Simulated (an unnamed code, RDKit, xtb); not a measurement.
# C3H6F4Si: which of the isomers drawn lies lowest?, part 2 of 2

Which of a sample of isomers of C3H6F4Si is the most stable in the gas at 298.15 K, and what are its properties? The sample is small against all isomers, and the most stable one of this formula need not be in it.

xtb, the unnamed code and PySCF; isolated molecules. The steps go on from the part before.

### Step 6. Ranking at B3LYP-D3(BJ)/def2-SVP

```csv
label,spin,r2SCAN-D4/def2-SVP (kcal/mol),"B3LYP-D3(BJ)/def2-SVP, relaxed (kcal/mol)",time,note
c075b,singlet,0.0,0.0,24 s,
c286a,singlet,17.6,15.7,23 s,
c286at,triplet,178.7,99.4,4.1 min,fell apart (CC[SiH]F.F[C](F)F)
```

c075b: Bond lengths: C2–C3 1.506 Å, C3–F5 1.349 Å, C3–F6 1.350 Å, C3–F7 1.344 Å, C1–Si8 1.861 Å, C2–Si8 1.895 Å, F4–Si8 1.633 Å, C1–H9 1.101 Å, C1–H10 1.102 Å, C1–H11 1.101 Å, Si8–H12 1.487 Å, C2–H13 1.102 Å, C2–H14 1.102 Å. Some angles: C2–C3–F5 111.7°, C2–C3–F6 111.4°, C2–C3–F7 112.5°, F5–C3–F6 106.9°, F5–C3–F7 107.1°, F6–C3–F7 106.9°, C3–C2–Si8 115.7°, C1–Si8–C2 113.1°, C1–Si8–F4 109.3°, C2–Si8–F4 107.3°.

c286a: Bond lengths: C1–C2 1.537 Å, C3–F5 1.346 Å, C3–F6 1.356 Å, C3–F7 1.352 Å, C2–Si8 1.863 Å, C3–Si8 1.930 Å, F4–Si8 1.629 Å, C1–H9 1.101 Å, C1–H10 1.101 Å, C1–H11 1.100 Å, C2–H12 1.105 Å, C2–H13 1.105 Å, Si8–H14 1.483 Å. Some angles: C1–C2–Si8 114.5°, F5–C3–F6 107.2°, F5–C3–F7 107.2°, F5–C3–Si8 113.3°, F6–C3–F7 106.9°, F6–C3–Si8 109.0°, F7–C3–Si8 112.8°, C2–Si8–C3 109.4°, C2–Si8–F4 110.5°, C3–Si8–F4 106.3°.

c286at: Bond lengths: C1–C2 1.538 Å, C3–F5 1.318 Å, C3–F6 1.323 Å, C3–F7 1.319 Å, C2–Si8 1.889 Å, F4–Si8 1.648 Å, C1–H9 1.103 Å, C1–H10 1.102 Å, C1–H11 1.100 Å, C2–H12 1.105 Å, C2–H13 1.102 Å, Si8–H14 1.503 Å. Some angles: C1–C2–Si8 112.5°, F5–C3–F6 111.0°, F5–C3–F7 111.3°, F6–C3–F7 110.9°, C2–Si8–F4 107.4°, C1–C2–H12 111.2°, C1–C2–H13 110.7°, Si8–C2–H12 107.2°, Si8–C2–H13 108.5°, C2–C1–H9 111.1°.

### Step 7. Are they minima? Harmonic frequencies

The lowest few in one piece go on as finalists (c286at drops out). In this search the thermal terms come from GFN2-xTB at its own nearest minimum. The first, c075b:

start.xyz

```xyz
14
c075b
C      0.245909    -0.522172     0.539651
C      0.281044     0.877188    -2.263849
C     -0.306966    -0.381406    -2.845925
F     -1.391139     1.718793    -0.119962
F     -1.592416    -0.550757    -2.472988
F      0.368908    -1.475852    -2.435430
F     -0.281316    -0.386463    -4.189606
Si     0.088733     1.082349    -0.389374
H      0.140603    -0.358334     1.623473
H      1.228901    -0.982834     0.350977
H     -0.528809    -1.233645     0.215481
H      1.081182     2.099703     0.048302
H     -0.199084     1.739534    -2.753433
H      1.349542     0.905792    -2.530799
```

Started as:

```
$ xtb start.xyz --gfn 2 --ohess tight
```

Standard output, cut to the lines that bear on the results:

```text
* xtb version 6.7.1
[...]
          :  # basis functions                  44          :
[...]
          :  # electrons                        50          :
[...]
          :  Hamiltonian                  GFN2-xTB          :
[...]
          :  net charge                          0          :
          :  unpaired electrons                  0          :
[...]
   *** convergence criteria satisfied after 13 iterations ***
[...]
   *** GEOMETRY OPTIMIZATION CONVERGED AFTER 38 ITERATIONS ***
[...]
   *** convergence criteria satisfied after 3 iterations ***
[...]
         ::                     SUMMARY                     ::
         :::::::::::::::::::::::::::::::::::::::::::::::::::::
         :: total energy             -30.219514015851 Eh    ::
         :: gradient norm              0.000070693177 Eh/a0 ::
         :: HOMO-LUMO gap              6.596205823581 eV    ::
         ::.................................................::
         :: SCC energy               -30.397238068580 Eh    ::
         :: -> isotropic ES            0.070749343286 Eh    ::
         :: -> anisotropic ES          0.000908175381 Eh    ::
         :: -> anisotropic XC         -0.015967704137 Eh    ::
         :: -> dispersion             -0.008796942842 Eh    ::
         :: repulsion energy           0.177724052729 Eh    ::
         :: add. restraining           0.000000000000 Eh    ::
         :: total charge               0.000000000000 e     ::
         :::::::::::::::::::::::::::::::::::::::::::::::::::::
[...]
        25        2.0000           -0.4403942             -11.9837 (HOMO)
        26                         -0.1979887              -5.3875 (LUMO)
[...]
molecular dipole:
                 x           y           z       tot (Debye)
 q only:        0.885       0.657       0.983
   full:        0.922       0.483       0.661       3.134
molecular quadrupole (traceless):
[...]
          | TOTAL ENERGY              -30.219514015869 Eh   |
          | TOTAL ENTHALPY            -30.120089323638 Eh   |
          | TOTAL FREE ENERGY         -30.166756914870 Eh   |
          | GRADIENT NORM               0.000070621997 Eh/α |
[...]
```

### Step 8. Zero-point energy and free-energy terms

As xtb prints them, at 298.15 K, with its own treatment of low modes:

```csv
label,SMILES,spin,lowest mode (cm⁻¹),zero-point (kcal/mol),G − E (kcal/mol)
c075b,C[Si@H](F)CC(F)(F)F,singlet,18,55.5,33.1
c286a,CC[Si@H](F)C(F)(F)F,singlet,17,55.9,33.3
```

### Step 9. Energies at the top level

Single points at CCSD(T)/def2-SVP + MP2/def2-TZVPP - MP2/def2-SVP on the refined geometries decide the order.

c075b, CCSD(T)/def2-SVP:

input.yaml

```yaml
crystal:
  periodic: [false, false, false]
  atoms:
    - {symbol: C, position_ang: [0.245909, -0.522172, 0.539651]}
    - {symbol: C, position_ang: [0.281044, 0.877188, -2.263849]}
    - {symbol: C, position_ang: [-0.306966, -0.381406, -2.845925]}
    - {symbol: F, position_ang: [-1.391139, 1.718793, -0.119962]}
    - {symbol: F, position_ang: [-1.592416, -0.550757, -2.472988]}
    - {symbol: F, position_ang: [0.368908, -1.475852, -2.435430]}
    - {symbol: F, position_ang: [-0.281316, -0.386463, -4.189606]}
    - {symbol: Si, position_ang: [0.088733, 1.082349, -0.389374]}
    - {symbol: H, position_ang: [0.140603, -0.358334, 1.623473]}
    - {symbol: H, position_ang: [1.228901, -0.982834, 0.350977]}
    - {symbol: H, position_ang: [-0.528809, -1.233645, 0.215481]}
    - {symbol: H, position_ang: [1.081182, 2.099703, 0.048302]}
    - {symbol: H, position_ang: [-0.199084, 1.739534, -2.753433]}
    - {symbol: H, position_ang: [1.349542, 0.905792, -2.530799]}
basis:
  gaussian:
    orbitals: def2-SVP
correlation:
  method: ccsd_t
  frozen_orbitals: {Si: 5, C: 1, F: 1, H: 0}
```

Started as:

```
$ dft run input.yaml --threads 4 --pin off --max-ram 7830MiB --events-out events.jsonl --progress --plain --runs-dir runs
```

Standard output, cut to the lines that bear on the results:

```text
Warning: RAYON_NUM_THREADS=4 ignored (pool sized by the plan → 4); use --threads N
Functional definition: HF
  name "HF"
[...]
1433 factors; integrals over basis functions are off by at most 1.3e-3 eV
[...]
mean field -21861.29856852 eV, -803.3879042727 hartree, gradient 1.6e-6 eV, S^2 0.000000; 0 other end points of the search recorded, 0 dependent functions left out
12 core orbitals not correlated: weight in the atoms' cores, before any rotation towards them, 1.000 or more for the frozen orbitals, at most 0.000 for the correlated occupied ones
reference -21861.29856852 eV, -803.3879042727 hartree; 25, 25 occupied and 109, 109 virtual orbitals, 1433 factors
second order -33.87607731 eV of doubles, -0.00000000 eV of singles
cycle   1  -34.38034425 eV  change   -5.0e-1 eV  update   1.2e-1
[...]
cycle   9  -35.28065766 eV  change   -3.5e-6 eV  update   1.1e-5
perturbative correction -0.77468175 eV, -0.0284690291 hartree
Total energy: -21897.35390792 eV, -804.7129135566 hartree
```

It took 48 s on 4 threads of Arm Neoverse V1, shared host; peak memory 1.4 GiB.

### Step 10. c075b at MP2/def2-TZVPP

Edit input.yaml of step 9 so:

```diff
@@ -18,6 +18,3 @@
 basis:
-  gaussian:
-    orbitals: def2-SVP
-correlation:
-  method: ccsd_t
-  frozen_orbitals: {Si: 5, C: 1, F: 1, H: 0}
+  gaussian: {orbitals: def2-TZVPP}
+correlation: {method: mp2, frozen_orbitals: {Si: 5, C: 1, F: 1, H: 0}}
```

Started as:

```
$ dft run input.yaml --threads 4 --pin off --max-ram 7830MiB --events-out events.jsonl --progress --plain --runs-dir runs
```

Standard output:

```text
Warning: RAYON_NUM_THREADS=4 ignored (pool sized by the plan → 4); use --threads N
Functional definition: HF
  name "HF"
  exchange = exact_x
  correlation = 0
2111 factors; integrals over basis functions are off by at most 1.1e-3 eV
mean field evaluation 1: about -21875.1377 eV, gradient 5.5e1 eV
mean field evaluation 2: about -21875.4467 eV, gradient 5.5e1 eV
mean field evaluation 4: about -21881.3777 eV, gradient 4.9e0 eV
mean field evaluation 8: about -21881.4689 eV, gradient 2.8e-1 eV
mean field -21881.46920642 eV, -804.1291615435 hartree, gradient 1.6e-6 eV, S^2 0.000000; 0 other end points of the search recorded, 0 dependent functions left out
12 core orbitals not correlated: weight in the atoms' cores, before any rotation towards them, 1.000 or more for the frozen orbitals, at most 0.000 for the correlated occupied ones
reference -21881.46920642 eV, -804.1291615435 hartree; 25, 25 occupied and 306, 306 virtual orbitals, 2111 factors
second order -44.07190509 eV of doubles, -0.00000000 eV of singles
Total energy: -21925.54111151 eV, -805.7487741824 hartree
```

Wall time 9.9 s (4 threads of Arm Neoverse V1, shared host); peak memory 1.2 GiB.

### Step 11. c286a at CCSD(T)/def2-SVP

input.yaml

```yaml
crystal:
  periodic: [false, false, false]
  atoms:
    - {symbol: C, position_ang: [-0.372727, -2.652970, -0.262671]}
    - {symbol: C, position_ang: [0.610427, -1.804177, 0.559596]}
    - {symbol: C, position_ang: [0.198837, 0.789418, -1.081693]}
    - {symbol: F, position_ang: [-1.365791, 0.172295, 1.223825]}
    - {symbol: F, position_ang: [-0.083873, 2.105209, -1.082294]}
    - {symbol: F, position_ang: [1.442556, 0.645287, -1.603605]}
    - {symbol: F, position_ang: [-0.659821, 0.195776, -1.940451]}
    - {symbol: Si, position_ang: [0.160051, -0.000420, 0.679187]}
    - {symbol: H, position_ang: [-0.062641, -3.709083, -0.283924]}
    - {symbol: H, position_ang: [-1.386956, -2.609674, 0.163838]}
    - {symbol: H, position_ang: [-0.438169, -2.299317, -1.302435]}
    - {symbol: H, position_ang: [0.699973, -2.194821, 1.589037]}
    - {symbol: H, position_ang: [1.628099, -1.852209, 0.130590]}
    - {symbol: H, position_ang: [1.062628, 0.806455, 1.535030]}
basis:
  gaussian:
    orbitals: def2-SVP
correlation:
  method: ccsd_t
  frozen_orbitals: {Si: 5, C: 1, F: 1, H: 0}
```

Started as:

```
$ dft run input.yaml --threads 4 --pin off --max-ram 7830MiB --events-out events.jsonl --progress --plain --runs-dir runs
```

Standard output, cut to the lines that bear on the results:

```text
Warning: RAYON_NUM_THREADS=4 ignored (pool sized by the plan → 4); use --threads N
Functional definition: HF
  name "HF"
[...]
1435 factors; integrals over basis functions are off by at most 1.4e-3 eV
[...]
mean field -21860.49991298 eV, -803.3585542231 hartree, gradient 1.6e-6 eV, S^2 0.000000; 0 other end points of the search recorded, 0 dependent functions left out
12 core orbitals not correlated: weight in the atoms' cores, before any rotation towards them, 1.000 or more for the frozen orbitals, at most 0.000 for the correlated occupied ones
reference -21860.49991298 eV, -803.3585542231 hartree; 25, 25 occupied and 109, 109 virtual orbitals, 1435 factors
second order -33.90332191 eV of doubles, -0.00000000 eV of singles
cycle   1  -34.39701183 eV  change   -4.9e-1 eV  update   1.3e-1
[...]
cycle   9  -35.32886680 eV  change   -5.8e-6 eV  update   1.3e-5
perturbative correction -0.78144632 eV, -0.0287176227 hartree
Total energy: -21896.61022610 eV, -804.6855837537 hartree
```

It took 49 s on 4 threads of Arm Neoverse V1, shared host; peak memory 1.4 GiB.

### Step 12. Free energies and the winner

Energies in kcal/mol from c075b; G adds the thermal terms to the CCSD(T)/def2-SVP + MP2/def2-TZVPP - MP2/def2-SVP energy. The columns left of the relaxed level are at the tight-binding geometries.

```csv
label,SMILES,spin,GFN2-xTB,HF/STO-3G,r2SCAN-D4/def2-SVP,B3LYP-D3(BJ)/def2-SVP,HF/def2-SVP,MP2/def2-SVP,CCSD(T)/def2-SVP + MP2/def2-TZVPP - MP2/def2-SVP,G,share at equilibrium,T1
c075b,C[Si@H](F)CC(F)(F)F,singlet,0.0,0.0,0.0,0.0,0.0,0.0,0.0,0.0,100.0 %,0.011
c286a,CC[Si@H](F)C(F)(F)F,singlet,11.2,10.1,17.6,15.7,18.4,17.8,16.7,16.8,< 0.1 %,0.011
```

Lowest found: c075b, `C[Si@H](F)CC(F)(F)F`, a singlet. Bond lengths: C2–C3 1.506 Å, C3–F5 1.349 Å, C3–F6 1.350 Å, C3–F7 1.344 Å, C1–Si8 1.861 Å, C2–Si8 1.895 Å, F4–Si8 1.633 Å, C1–H9 1.101 Å, C1–H10 1.102 Å, C1–H11 1.101 Å, Si8–H12 1.487 Å, C2–H13 1.102 Å, C2–H14 1.102 Å. Some angles: C2–C3–F5 111.7°, C2–C3–F6 111.4°, C2–C3–F7 112.5°, F5–C3–F6 106.9°, F5–C3–F7 107.1°, F6–C3–F7 106.9°, C3–C2–Si8 115.7°, C1–Si8–C2 113.1°, C1–Si8–F4 109.3°, C2–Si8–F4 107.3°.

```xyz
14

C     0.2459   -0.5222    0.5397
C     0.2810    0.8772   -2.2638
C    -0.3070   -0.3814   -2.8459
F    -1.3911    1.7188   -0.1200
F    -1.5924   -0.5508   -2.4730
F     0.3689   -1.4759   -2.4354
F    -0.2813   -0.3865   -4.1896
Si    0.0887    1.0823   -0.3894
H     0.1406   -0.3583    1.6235
H     1.2289   -0.9828    0.3510
H    -0.5288   -1.2336    0.2155
H     1.0812    2.0997    0.0483
H    -0.1991    1.7395   -2.7534
H     1.3495    0.9058   -2.5308
```

### Step 13. What came out

This closing draws on all 2 parts.

| quantity | value |
| --- | --- |
| lowest structure found | C[Si@H](F)CC(F)(F)F, singlet |
| next finalist | CC[Si@H](F)C(F)(F)F, singlet, 16.8 kcal/mol higher in G |
| share at equilibrium, among the finalists | 100.0 % |
| funnel | 16 starts, 16 minima at GFN2-xTB, 6 screening runs, 3 relaxed, 2 ranked |

The lowest structure found is `C[Si@H](F)CC(F)(F)F`. The margin of 16.8 kcal/mol over the next finalist is beyond the usual error of the last level; it says nothing of structures that weren't ranked. GFN2-xTB, HF/STO-3G, r2SCAN-D4/def2-SVP, B3LYP-D3(BJ)/def2-SVP, HF/def2-SVP and MP2/def2-SVP already put its bonding pattern lowest among the structures in one piece. One minimum inside the window was never screened. The search is not exhaustive (a finite list of starts, one conformer a finalist), so a lower isomer can't be ruled out. Only 6 drawn patterns were tried, so whole families of isomers are missing, and the result ranks this sample alone.
